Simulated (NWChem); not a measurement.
# Correlation energy of oxalic acid (C2H2O4)

SMILES: OC(=O)C(=O)O
```xyz
8

O      1.0294    -1.4147    -0.0111
C      0.7587    -0.1163     0.0008
O      1.5725     0.7615     0.0116
C     -0.7587     0.1163     0.0008
O     -1.0294     1.4147    -0.0111
O     -1.5725    -0.7615     0.0116
H      1.9956    -1.4997    -0.0089
H     -1.9956     1.4997    -0.0089
```
Charge 0, spin multiplicity 1.

Program: NWChem. The geometry was optimised at PBE0/def2-SVP, a minimum by its harmonic frequencies. It is one conformer; others weren't searched.

Basis set: def2-SVP. Each correlation energy counts from its own Hartree-Fock reference.

The correlated methods keep 6 core orbitals frozen. No row is a measurement; the coupled-cluster row has its own basis-set and correlation limits.

**Question.** For the correlation energy, MP2 gives -979.0 mHa and SCS-MP2 gives -942.0 mHa. What do CCSD, CR-CCSD[T], CR-CCSD(T) give?

**Answer.** CCSD: -992.3 mHa; CR-CCSD[T]: -1016.4 mHa; CR-CCSD(T): -1014.2 mHa.
